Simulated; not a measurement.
# Ga: further runs on a relaxed guess, part 2 of 3

Aim: for this structure of Ga, see whether it has a gap, which orbitals make up the states near it and how charge is shared, tighten the relaxation, compute its phonons and repeat the electronic structure at other levels of theory.

DFT PBE, scalar-relativistic, plane waves, PAW.

**3. A stricter relaxation, on the response runs' mesh and smearing**

The input, input.yaml:

```yaml
crystal:
  lattice:
    - [2.9165307816, 0.0, 0.0]
    - [-1.4582653908, 2.5257897478, 0.0]
    - [0.0, 0.0, 7.8289643528]
  atoms:
    - { symbol: Ga, position: [0.6666666667, 0.3333333333, 0.6761113589] }
    - { symbol: Ga, position: [0.6666666667, 0.3333333333, 0.3238886411] }
    - { symbol: Ga, position: [0.0, 0.0, 0.0] }
basis:
  ecutwfc: 420
kpoints:
  mp_grid: { grid: [18, 18, 6] }
hamiltonian:
  xc: pbe
scf:
  occupations: { method: fermi_dirac, width: 0.15 }
output:
  forces: true
  stress: true
  eigenvalues: true
relax:
  adjacent_minimum: "off"
  f_tol: 0.001
  max_steps: 60
  cell: { stress_tol: 0.01 }
```

On the command line:

```console
$ dft run input.yaml --threads 1 --pin off --max-ram 2560MiB --backend cpu --events-out ev --progress --plain --runs-dir out
```

Standard output:

```text
Warning: RAYON_NUM_THREADS=1 ignored (pool sized by the plan → 1); use --threads N
Engine: dft, x86_64-unknown-linux-gnu
Pseudopotentials: kind: paw
Pseudopotential: Ga, paw, valence charge 13, recommended cutoff 420 eV (normal), Ga.paw
Functional definition: PBE
  parameter kappa = 0.804
  parameter beta = 0.06672455060314922
  exchange = pbe_x(kappa = kappa, mu = beta*pi^2/3)
  correlation = pbe_c(beta = beta)
Crystal: 3 atoms, lattice volume = 57.672 Å³
Basis set: ecut = 420 eV, 1119 PW (Γ), exchange–correlation on 40×40×108 points (8 copies of the dense FFT grid, shifted against one another)
Bands: 24, of which v1, the nominal top of the filled ones, is band 20 counted from 1 (19 counted from 0)
Symmetry: 12 space group operations
Space group: P-6m2 (ITA 187), of the structure as read, at distance tolerance 3.9e-5 Å
k-points: 148 of 1944 (time reversal used)
Non-local potential: Ga, projectors of the file, l = 0: 2, l = 1: 2, l = 2: 3, l = 3: 1
PAW form: soft (Blöchl's): semilocal exchange-correlation on the pseudo side does not see the compensation charge
PAW one-centre angular grid: Ga, 590 points (default); XC on 64 Gauss nodes
Initial density: superposition of atomic densities (neutral atoms: chi_scale 0, normalization atom), corrected by the library's trained network
Initial wavefunctions: pseudopotential atomic-orbital guess
Functional: x = pbe(κ = 0.804, μ = 0.2195149727645171), c = pbe(β = 0.06672455060314922)
SCF iter   1: F=—  HF=-11349.015415 eV  |F-HF|=—  |Δ(HF+E_count)|=         —  Δρ=1.68e-3  dr2=3.01e-3  ethr=1.77e-3  ⟨swp⟩=5.6  Hψ=31653  notcnv=0  defer=29
automatic band count: the SCF goes on with 28 bands, as 24 were too few: the levels above may hold too much charge
preconditioner: auto → Kerker (q_TF=auto, 2.556 Å⁻¹)  [metal: Δε(μ)=0.014 eV  Ē_g=18.381 eV  σ=0.150 eV  W_gap=0.02  n_scr=12 (ndim 8)  ℏωp=30.5 eV  f_vac=0.000  D(μ)=1.21/eV (n_scr^D=4)]
SCF iter   2: F=—  HF=-11349.014440 eV  |F-HF|=—  |Δ(HF+E_count)|=   9.76e-4  Δρ=9.22e-4  dr2=1.25e-3  ethr=7.71e-6  ⟨swp⟩=2.0  Hψ=7403  notcnv=0  defer=24
SCF iter   3: F=—  HF=-11349.014335 eV  |F-HF|=—  |Δ(HF+E_count)|=   1.05e-4  Δρ=5.23e-4  dr2=4.38e-4  ethr=3.21e-6  ⟨swp⟩=2.0  Hψ=6170  notcnv=0  defer=24
SCF iter   4: F=—  HF=-11349.014266 eV  |F-HF|=—  |Δ(HF+E_count)|=   6.87e-5  Δρ=2.04e-4  dr2=4.18e-5  ethr=1.12e-6  ⟨swp⟩=1.4  Hψ=4118  notcnv=0  defer=24
SCF iter   5: F=—  HF=-11349.014255 eV  |F-HF|=—  |Δ(HF+E_count)|=   1.17e-5  Δρ=8.97e-5  dr2=5.03e-6  ethr=1.07e-7  ⟨swp⟩=2.0  Hψ=6600  notcnv=0  defer=24
SCF iter   6: F=—  HF=-11349.014252 eV  |F-HF|=—  |Δ(HF+E_count)|=   2.44e-6  Δρ=3.08e-5  dr2=6.72e-7  ethr=1.29e-8  ⟨swp⟩=2.0  Hψ=6327  notcnv=0  defer=24
SCF iter   7: F=—  HF=-11349.014252 eV  |F-HF|=—  |Δ(HF+E_count)|=   2.68e-7  Δρ=1.33e-5  dr2=1.13e-7  ethr=1.72e-9  ⟨swp⟩=2.0  Hψ=6825  notcnv=0  defer=24
SCF iter   8: F=-11349.014252 eV  HF=-11349.014252 eV  |F-HF|=8.47e-9  |Δ(HF+E_count)|=   6.49e-8  Δρ=3.10e-6  dr2=1.25e-8  ethr=2.56e-10  ⟨swp⟩=6.5  Hψ=16785  notcnv=0
SCF 1 converged in 8 iterations: F = -11349.014252 eV  dr2 = 1.25e-8
relax step   1: F+E_penalty+E_count = -11349.01425179 eV  Δ(F+E_penalty+E_count) = +0.000e0 eV  max|allowed force component| = 1.745e-3 eV/Å  Δτ_max = 0.0000 Å  P = +0.056 GPa  Ω = 57.672 Å³  (8 SCF iters, dr2 threshold 1.00e-7 eV, accepted)
Crystal: 3 atoms, lattice volume = 57.737 Å³
Bands: 28, of which v1, the nominal top of the filled ones, is band 20 counted from 1 (19 counted from 0)
Initial density: handed on by an earlier stage of this run
Initial wavefunctions: those handed on with the density
iter 1 solved again at ethr=2.97e-8 eV; its pass at ethr=3.10e-3 eV (dr2=1.16e-5 eV) is discarded
SCF iter   1: F=—  HF=-11349.014404 eV  |F-HF|=—  |Δ(HF+E_count)|=         —  Δρ=1.28e-4  dr2=1.30e-5  ethr=2.97e-8  ⟨swp⟩=2.8  Hψ=20080  notcnv=0
preconditioner: auto → Kerker (q_TF=auto, 2.556 Å⁻¹)  [metal: Δε(μ)=0.013 eV  Ē_g=18.371 eV  σ=0.150 eV  W_gap=0.02  n_scr=12 (ndim 8)  ℏωp=30.5 eV  f_vac=0.000  D(μ)=1.22/eV (n_scr^D=4)]
SCF iter   2: F=—  HF=-11349.014405 eV  |F-HF|=—  |Δ(HF+E_count)|=   1.45e-6  Δρ=8.73e-5  dr2=6.23e-6  ethr=2.97e-8  ⟨swp⟩=1.0  Hψ=4144  notcnv=0
SCF iter   3: F=—  HF=-11349.014404 eV  |F-HF|=—  |Δ(HF+E_count)|=   1.07e-6  Δρ=3.28e-5  dr2=4.47e-7  ethr=1.60e-8  ⟨swp⟩=2.3  Hψ=6814  notcnv=0
SCF iter   4: F=-11349.014404 eV  HF=-11349.014404 eV  |F-HF|=8.92e-9  |Δ(HF+E_count)|=   5.32e-7  Δρ=7.84e-6  dr2=2.03e-8  ethr=1.50e-10  ⟨swp⟩=3.0  Hψ=17231  notcnv=0
SCF 2 converged in 4 iterations: F = -11349.014404 eV  dr2 = 2.03e-8
relax step   2: F+E_penalty+E_count = -11349.01440363 eV  Δ(F+E_penalty+E_count) = -1.518e-4 eV  max|allowed force component| = 5.803e-4 eV/Å  Δτ_max = 0.0007 Å  P = +0.005 GPa  Ω = 57.737 Å³  energy of the carried Pulay correction = -1.967e-5 eV  (4 SCF iters, dr2 threshold 5.86e-8 eV, accepted)
Crystal: 3 atoms, lattice volume = 57.647 Å³
Basis set: ecut = 420 eV, 1117 PW (Γ), exchange–correlation on 40×40×108 points (8 copies of the dense FFT grid, shifted against one another)
iter 1 solved again at ethr=8.37e-7 eV; its pass at ethr=3.10e-3 eV (dr2=3.26e-4 eV) is discarded
SCF iter   1: F=—  HF=-11349.014524 eV  |F-HF|=—  |Δ(HF+E_count)|=         —  Δρ=5.98e-4  dr2=3.49e-4  ethr=8.37e-7  ⟨swp⟩=2.0  Hψ=20542  notcnv=0
preconditioner: auto → Kerker (q_TF=auto, 2.556 Å⁻¹)  [metal: Δε(μ)=0.018 eV  Ē_g=18.375 eV  σ=0.150 eV  W_gap=0.03  n_scr=12 (ndim 8)  ℏωp=30.5 eV  f_vac=0.000  D(μ)=1.23/eV (n_scr^D=4)]
SCF iter   2: F=—  HF=-11349.014493 eV  |F-HF|=—  |Δ(HF+E_count)|=   3.13e-5  Δρ=3.69e-4  dr2=1.73e-4  ethr=8.37e-7  ⟨swp⟩=1.0  Hψ=4144  notcnv=0
SCF iter   3: F=—  HF=-11349.014466 eV  |F-HF|=—  |Δ(HF+E_count)|=   2.68e-5  Δρ=7.20e-5  dr2=3.79e-6  ethr=4.44e-7  ⟨swp⟩=1.0  Hψ=4150  notcnv=0
SCF iter   4: F=—  HF=-11349.014469 eV  |F-HF|=—  |Δ(HF+E_count)|=   2.74e-6  Δρ=2.92e-5  dr2=5.85e-7  ethr=9.72e-9  ⟨swp⟩=2.0  Hψ=6711  notcnv=0
SCF iter   5: F=—  HF=-11349.014469 eV  |F-HF|=—  |Δ(HF+E_count)|=   4.01e-7  Δρ=1.14e-5  dr2=1.67e-7  ethr=1.50e-9  ⟨swp⟩=2.0  Hψ=6419  notcnv=0
SCF iter   6: F=-11349.014469 eV  HF=-11349.014469 eV  |F-HF|=1.03e-8  |Δ(HF+E_count)|=   9.81e-9  Δρ=4.02e-6  dr2=2.35e-8  ethr=1.02e-10  ⟨swp⟩=2.5  Hψ=15252  notcnv=0
SCF 3 converged in 6 iterations: F = -11349.014469 eV  dr2 = 2.35e-8
relax step   3: F+E_penalty+E_count = -11349.01446874 eV  Δ(F+E_penalty+E_count) = -6.511e-5 eV  max|allowed force component| = 2.041e-2 eV/Å  Δτ_max = 0.0088 Å  P = +0.097 GPa  Ω = 57.647 Å³  energy of the carried Pulay correction = +7.861e-6 eV  (6 SCF iters, dr2 threshold 3.99e-8 eV, accepted)
Crystal: 3 atoms, lattice volume = 57.637 Å³
iter 1 solved again at ethr=1.27e-6 eV; its pass at ethr=3.10e-3 eV (dr2=4.96e-4 eV) is discarded
SCF iter   1: F=—  HF=-11349.014281 eV  |F-HF|=—  |Δ(HF+E_count)|=         —  Δρ=6.88e-4  dr2=5.16e-4  ethr=1.27e-6  ⟨swp⟩=2.0  Hψ=20742  notcnv=0
preconditioner: auto → Kerker (q_TF=auto, 2.556 Å⁻¹)  [metal: Δε(μ)=0.019 eV  Ē_g=18.375 eV  σ=0.150 eV  W_gap=0.03  n_scr=12 (ndim 8)  ℏωp=30.5 eV  f_vac=0.000  D(μ)=1.24/eV (n_scr^D=4)]
SCF iter   2: F=—  HF=-11349.014242 eV  |F-HF|=—  |Δ(HF+E_count)|=   3.88e-5  Δρ=4.02e-4  dr2=2.46e-4  ethr=1.27e-6  ⟨swp⟩=1.0  Hψ=4144  notcnv=0
SCF iter   3: F=—  HF=-11349.014210 eV  |F-HF|=—  |Δ(HF+E_count)|=   3.13e-5  Δρ=8.33e-5  dr2=7.80e-6  ethr=6.30e-7  ⟨swp⟩=1.0  Hψ=4152  notcnv=0
SCF iter   4: F=—  HF=-11349.014211 eV  |F-HF|=—  |Δ(HF+E_count)|=   7.21e-7  Δρ=4.63e-5  dr2=1.25e-6  ethr=2.00e-8  ⟨swp⟩=2.0  Hψ=6513  notcnv=0
SCF iter   5: F=—  HF=-11349.014210 eV  |F-HF|=—  |Δ(HF+E_count)|=   9.86e-7  Δρ=1.61e-5  dr2=2.38e-7  ethr=3.22e-9  ⟨swp⟩=2.0  Hψ=6484  notcnv=0
SCF iter   6: F=-11349.014210 eV  HF=-11349.014210 eV  |F-HF|=6.53e-9  |Δ(HF+E_count)|=   5.66e-8  Δρ=5.02e-6  dr2=2.31e-8  ethr=7.59e-11  ⟨swp⟩=3.0  Hψ=16343  notcnv=0
SCF 4 converged in 6 iterations: F = -11349.014210 eV  dr2 = 2.31e-8
relax step   4: F+E_penalty+E_count = -11349.01421022 eV  Δ(F+E_penalty+E_count) = +2.585e-4 eV  max|allowed force component| = 3.593e-2 eV/Å  Δτ_max = 0.0116 Å  P = +0.090 GPa  Ω = 57.637 Å³  energy of the carried Pulay correction = +1.085e-5 eV  (6 SCF iters, dr2 threshold 2.96e-8 eV, rejected (line search))
Crystal: 3 atoms, lattice volume = 57.791 Å³
iter 1 solved again at ethr=5.51e-7 eV; its pass at ethr=3.10e-3 eV (dr2=2.15e-4 eV) is discarded
SCF iter   1: F=—  HF=-11349.014587 eV  |F-HF|=—  |Δ(HF+E_count)|=         —  Δρ=4.47e-4  dr2=2.16e-4  ethr=5.51e-7  ⟨swp⟩=2.0  Hψ=20354  notcnv=0
preconditioner: auto → Kerker (q_TF=auto, 2.555 Å⁻¹)  [metal: Δε(μ)=0.008 eV  Ē_g=18.364 eV  σ=0.150 eV  W_gap=0.01  n_scr=12 (ndim 8)  ℏωp=30.5 eV  f_vac=0.000  D(μ)=1.23/eV (n_scr^D=4)]
SCF iter   2: F=—  HF=-11349.014568 eV  |F-HF|=—  |Δ(HF+E_count)|=   1.87e-5  Δρ=2.72e-4  dr2=1.01e-4  ethr=5.51e-7  ⟨swp⟩=1.0  Hψ=4144  notcnv=0
SCF iter   3: F=—  HF=-11349.014554 eV  |F-HF|=—  |Δ(HF+E_count)|=   1.39e-5  Δρ=7.38e-5  dr2=3.97e-6  ethr=2.59e-7  ⟨swp⟩=2.1  Hψ=6960  notcnv=0
SCF iter   4: F=—  HF=-11349.014555 eV  |F-HF|=—  |Δ(HF+E_count)|=   9.78e-7  Δρ=3.95e-5  dr2=1.05e-6  ethr=1.02e-8  ⟨swp⟩=2.0  Hψ=6371  notcnv=0
SCF iter   5: F=—  HF=-11349.014555 eV  |F-HF|=—  |Δ(HF+E_count)|=   1.79e-7  Δρ=1.10e-5  dr2=1.39e-7  ethr=2.70e-9  ⟨swp⟩=2.0  Hψ=7048  notcnv=0
SCF iter   6: F=—  HF=-11349.014555 eV  |F-HF|=—  |Δ(HF+E_count)|=   1.12e-8  Δρ=3.42e-6  dr2=1.14e-8  ethr=3.55e-10  ⟨swp⟩=2.1  Hψ=7088  notcnv=0
SCF iter   7: F=—  HF=-11349.014555 eV  |F-HF|=—  |Δ(HF+E_count)|=  2.00e-10  Δρ=9.24e-7  dr2=5.62e-10  ethr=2.92e-11  ⟨swp⟩=2.0  Hψ=6673  notcnv=0
SCF iter   8: F=—  HF=-11349.014555 eV  |F-HF|=—  |Δ(HF+E_count)|=  6.00e-11  Δρ=8.32e-7  dr2=2.71e-10  ethr=1.44e-12  ⟨swp⟩=2.0  Hψ=7070  notcnv=0
SCF iter   9: F=—  HF=-11349.014555 eV  |F-HF|=—  |Δ(HF+E_count)|=  2.15e-10  Δρ=3.04e-7  dr2=4.29e-11  ethr=1.00e-12  ⟨swp⟩=2.0  Hψ=6360  notcnv=0
SCF iter  10: F=—  HF=-11349.014555 eV  |F-HF|=—  |Δ(HF+E_count)|=  1.82e-11  Δρ=7.25e-8  dr2=2.81e-12  ethr=1.00e-12  ⟨swp⟩=1.1  Hψ=4335  notcnv=0
SCF iter  11: F=-11349.014555 eV  HF=-11349.014555 eV  |F-HF|=1.82e-12  |Δ(HF+E_count)|=  5.46e-12  Δρ=9.02e-9  dr2=5.50e-14  ethr=1.00e-12  ⟨swp⟩=5.0  Hψ=15694  notcnv=0
SCF 5 converged in 11 iterations: F = -11349.014555 eV  dr2 = 5.50e-14
relax step   5: F+E_penalty+E_count = -11349.01455518 eV  Δ(F+E_penalty+E_count) = -8.644e-5 eV  max|allowed force component| = 4.978e-4 eV/Å  Δτ_max = 0.0050 Å  P = -0.030 GPa  Ω = 57.791 Å³  energy of the carried Pulay correction = -3.639e-5 eV  (11 SCF iters, accepted)
Crystal: 3 atoms, lattice volume = 57.749 Å³
iter 1 solved again at ethr=3.60e-9 eV; its pass at ethr=3.10e-3 eV (dr2=1.40e-6 eV) is discarded
SCF iter   1: F=—  HF=-11349.014570 eV  |F-HF|=—  |Δ(HF+E_count)|=         —  Δρ=3.33e-5  dr2=1.00e-6  ethr=3.60e-9  ⟨swp⟩=2.0  Hψ=19522  notcnv=0
preconditioner: auto → Kerker (q_TF=auto, 2.556 Å⁻¹)  [metal: Δε(μ)=0.011 eV  Ē_g=18.366 eV  σ=0.150 eV  W_gap=0.02  n_scr=12 (ndim 8)  ℏωp=30.5 eV  f_vac=0.000  D(μ)=1.23/eV (n_scr^D=4)]
SCF iter   2: F=—  HF=-11349.014573 eV  |F-HF|=—  |Δ(HF+E_count)|=   2.91e-6  Δρ=2.14e-5  dr2=4.51e-7  ethr=2.57e-9  ⟨swp⟩=1.0  Hψ=4144  notcnv=0
SCF iter   3: F=—  HF=-11349.014572 eV  |F-HF|=—  |Δ(HF+E_count)|=   4.63e-8  Δρ=8.11e-6  dr2=5.61e-8  ethr=1.16e-9  ⟨swp⟩=2.2  Hψ=6825  notcnv=0
SCF iter   4: F=—  HF=-11349.014572 eV  |F-HF|=—  |Δ(HF+E_count)|=   3.40e-8  Δρ=2.80e-6  dr2=4.47e-9  ethr=1.44e-10  ⟨swp⟩=2.0  Hψ=6932  notcnv=0
SCF iter   5: F=-11349.014572 eV  HF=-11349.014572 eV  |F-HF|=3.13e-10  |Δ(HF+E_count)|=  4.53e-10  Δρ=5.26e-7  dr2=4.90e-10  ethr=7.10e-12  ⟨swp⟩=4.0  Hψ=13524  notcnv=0
SCF 6 converged in 5 iterations: F = -11349.014572 eV  dr2 = 4.90e-10
relax step   6: F+E_penalty+E_count = -11349.01457243 eV  Δ(F+E_penalty+E_count) = -1.725e-5 eV  max|allowed force component| = 2.672e-5 eV/Å  Δτ_max = 0.0003 Å  P = +0.003 GPa  Ω = 57.749 Å³  energy of the carried Pulay correction = -2.354e-5 eV  (5 SCF iters, dr2 threshold 2.77e-9 eV, accepted)
Initial wavefunctions: pseudopotential atomic-orbital guess (no wavefunctions were taken with the density)
iter 1 solved again at ethr=1.72e-7 eV; its pass at ethr=3.10e-3 eV (dr2=6.72e-5 eV) is discarded
SCF iter   1: F=—  HF=-11349.014332 eV  |F-HF|=—  |Δ(HF+E_count)|=         —  Δρ=2.85e-4  dr2=9.70e-7  ethr=1.72e-7  ⟨swp⟩=2.3  Hψ=25864  notcnv=0
SCF iter   2: F=—  HF=-11349.014528 eV  |F-HF|=—  |Δ(HF+E_count)|=   1.96e-4  Δρ=1.45e-4  dr2=2.50e-7  ethr=2.49e-9  ⟨swp⟩=1.1  Hψ=4215  notcnv=0
SCF iter   3: F=—  HF=-11349.014595 eV  |F-HF|=—  |Δ(HF+E_count)|=   6.67e-5  Δρ=6.71e-7  dr2=1.78e-10  ethr=6.42e-10  ⟨swp⟩=1.0  Hψ=4144  notcnv=0
SCF iter   4: F=—  HF=-11349.014595 eV  |F-HF|=—  |Δ(HF+E_count)|=  4.66e-10  Δρ=3.09e-7  dr2=1.07e-10  ethr=1.00e-12  ⟨swp⟩=2.0  Hψ=7058  notcnv=0
SCF iter   5: F=—  HF=-11349.014595 eV  |F-HF|=—  |Δ(HF+E_count)|=  1.82e-11  Δρ=1.61e-7  dr2=4.28e-11  ethr=1.00e-12  ⟨swp⟩=2.0  Hψ=6316  notcnv=0
SCF iter   6: F=—  HF=-11349.014595 eV  |F-HF|=—  |Δ(HF+E_count)|=  1.82e-12  Δρ=6.28e-8  dr2=8.41e-12  ethr=1.00e-12  ⟨swp⟩=1.0  Hψ=4144  notcnv=0
SCF iter   7: F=—  HF=-11349.014595 eV  |F-HF|=—  |Δ(HF+E_count)|=  1.82e-12  Δρ=5.28e-8  dr2=1.43e-12  ethr=1.00e-12  ⟨swp⟩=1.0  Hψ=4144  notcnv=0
SCF iter   8: F=-11349.014595 eV  HF=-11349.014595 eV  |F-HF|=0.00e0  |Δ(HF+E_count)|=    0.00e0  Δρ=1.96e-8  dr2=1.79e-13  ethr=1.00e-12  ⟨swp⟩=4.5  Hψ=14370  notcnv=0
SCF 7 converged in 8 iterations: F = -11349.014595 eV  dr2 = 1.79e-13
relax step   7: F+E_penalty+E_count = -11349.01459475 eV  Δ(F+E_penalty+E_count) = -2.232e-5 eV  max|allowed force component| = 2.268e-6 eV/Å  Δτ_max = 0.0000 Å  P = +0.002 GPa  Ω = 57.749 Å³  stress off target by 5.24e-3 GPa  SCF on the basis re-selected at this cell (its energy is not comparable with the rows above)  (8 SCF iters)
basis re-selected at this cell: Δ(F+E_penalty+E_count) = -2.232e-5 eV, ΔP = -0.001 GPa vs the last step (what re-selecting the basis moved, of the pressure what is left beyond the Pulay correction that the steps carried, after the strain that the cell walked since its last selection, with what the two solves' SCF thresholds leave and, on support functions, any second-order correction that the steps lacked; it is no measure of the basis error at this ecutwfc). This SCF's stress stands 5.24e-3 GPa from its target on what of the cell is left free (relax.cell.stress_tol is 1.00e-2 GPa) and its largest allowed force component is 2.27e-6 eV/Å (relax.f_tol is 1.00e-3 eV/Å): within both
SCF converged after 8 iterations
Free energy (F): -11349.014595 eV
Harris-Foulkes:  -11349.014595 eV  (|F-HF|=0.00e0)
Internal energy: -11348.923483 eV  (E = F + TS)
E sigma→0 (E₀):  -11348.969039 eV
Entropy (-TS):   -0.091112 eV (-30.371 meV/atom)
Fermi energy:    9.448635 eV
--- Per-component energies (eV) ---
  E_band       = -116.127151
  E_kinetic    = 343.570345
  E_local      = -5428.544646  (includes V_loc(G=0)·N_el)
  E_nonlocal   = 1266.391086
  E_hartree    = 2546.591988
  E_xc         = -208.016327
  E_vxc        = -174.190134  (∫ρ·V_xc dr)
  E_paw        = -5956.343560  (= ΣΔE_a)
  E_vpaw       = -1216.537445  (= ΣTr[D̂ρ^β])
  E_aug_tail   = -0.000316  (compensation charges beyond the density's cutoff)
  E_ewald      = -3912.572053
  E_smearing   = -0.091112  (= −TS)
  E_closure    = -0.000000  (closes the sum)
  Σ components = -11349.014595   (vs F -11349.014595, Δ=0.00e0)
--- Forces (eV/Å), atoms counted from 1 ---
  atom   1  Ga     0.00000000     0.00000000    -0.00000227
  atom   2  Ga     0.00000000     0.00000000     0.00000227
  atom   3  Ga     0.00000000    -0.00000000    -0.00000000
  max |Σ_I F_I| component: 1.39e-17 eV/Å
--- Stress (GPa, compression-positive) ---
        0.000338      -0.000000       0.000000
        0.000000       0.000338      -0.000000
        0.000000      -0.000000       0.005245
  P = ⅓ Tr σ = 0.0020 GPa (0.020 kbar)
--- Band table (eV; the first three rows and the last of 148) ---
  k-point 0: bands = ["-5.5955", "-5.5111", "-5.4496", "-5.4496", "-5.4376", "-5.4334", "-5.4334", "-5.4325", "-5.4325", "-5.3174", "-5.3174", "-5.3163", "-5.3163", "-5.2360", "-5.2360", "-1.5084", "0.8722", "1.2759", "8.8772", "9.1386", "19.7409", "20.0174", "20.0174", "21.4108", "21.4108", "21.9658", "21.9658", "22.8774"]
  k-point 1: bands = ["-5.5937", "-5.5133", "-5.4488", "-5.4488", "-5.4381", "-5.4381", "-5.4369", "-5.4278", "-5.4278", "-5.3329", "-5.3329", "-5.2987", "-5.2987", "-5.2389", "-5.2389", "-1.4426", "0.2824", "1.9943", "7.4157", "10.7451", "18.5795", "20.0763", "20.0763", "21.2178", "21.2178", "22.0751", "22.0751", "23.7956"]
  k-point 2: bands = ["-5.5897", "-5.5180", "-5.4472", "-5.4472", "-5.4420", "-5.4420", "-5.4355", "-5.4241", "-5.4241", "-5.3442", "-5.3442", "-5.2809", "-5.2809", "-5.2469", "-5.2469", "-1.2524", "-0.3219", "2.9513", "6.0345", "12.5961", "16.6096", "20.2487", "20.2487", "20.8659", "20.8659", "22.2094", "22.2094", "24.4340"]
  k-point 147: bands = ["-5.5223", "-5.5122", "-5.4519", "-5.4470", "-5.3859", "-5.3851", "-5.3692", "-5.3618", "-5.3397", "-5.3380", "-5.3357", "-5.3324", "-5.3204", "-5.2436", "-5.2100", "6.1113", "6.4628", "6.6710", "7.8992", "7.9528", "8.3269", "11.1292", "11.4016", "11.6011", "11.7350", "13.5593", "15.7894", "19.8946"]
--- Relaxed structure (6 steps of the walk, 5 accepted, 1 SCFs on fresh bases) ---
  F+E_penalty+E_count = -11349.01459475 eV   max|allowed force component| = 2.268e-6 eV/Å   (the final SCF, on the basis selected at the relaxed cell)
  cell:  # Å, volume = 57.7493 Å³
    - [2.9280819170031553, 6.412168237726655e-19, 1.3982928348503544e-19]
    - [-1.4640409585015777, 2.5357933244865705, -6.991464174249758e-20]
    - [3.753495360944118e-19, 6.032788646337465e-32, 7.77767207334889]
  atoms:
    - { symbol: Ga, position: [0.6666666666666665, 0.33333333333333326, 0.6766353237820624] }
    - { symbol: Ga, position: [0.6666666666666665, 0.33333333333333326, 0.3233646762179374] }
    - { symbol: Ga, position: [-2.8783559898885975e-17, -2.7111325950078852e-33, -7.385921465488956e-20] }
```

It took 71 s on 1 thread of Intel Xeon Platinum 8559C (Emerald Rapids), shared host; peak memory 0.55 GiB.

The steps of the relaxation:

| step | energy from step 1 (eV/cell) | largest force component (eV/Å) | pressure (GPa) | volume (Å³) |
| --- | --- | --- | --- | --- |
| 1 | 0.0000 | 0.0017 | 0.06 | 57.67 |
| 2 | -0.0002 | 0.0006 | 0.00 | 57.74 |
| 3 | -0.0002 | 0.0204 | 0.10 | 57.65 |
| 4 | 0.0000 | 0.0359 | 0.09 | 57.64 |
| 5 | -0.0003 | 0.0005 | -0.03 | 57.79 |
| 6 | -0.0003 | 0.0000 | 0.00 | 57.75 |
| 7 | -0.0003 | 0.0000 | 0.00 | 57.75 |

Step 1 is the start. Step 7 repeats the geometry before it on a plane-wave basis chosen anew for that cell, so its energy need not be comparable with the rows above. Step 4 was tried and not accepted.

|  | before | after | change |
| --- | --- | --- | --- |
| a (Å) | 2.917 | 2.928 | +0.4 % |
| b (Å) | 2.917 | 2.928 | +0.4 % |
| c (Å) | 7.829 | 7.778 | -0.7 % |
| volume (Å³/atom) | 19.22 | 19.25 | +0.1 % |
| shortest distance (Å) | 2.758 | 2.748 | -0.4 % |
| space group (0.01 Å) | P-6m2 | P-6m2 | same |

Forces and stress were held to the start's 12 operations: a distortion of lower symmetry was not tested.

[end of part 2 of 3]
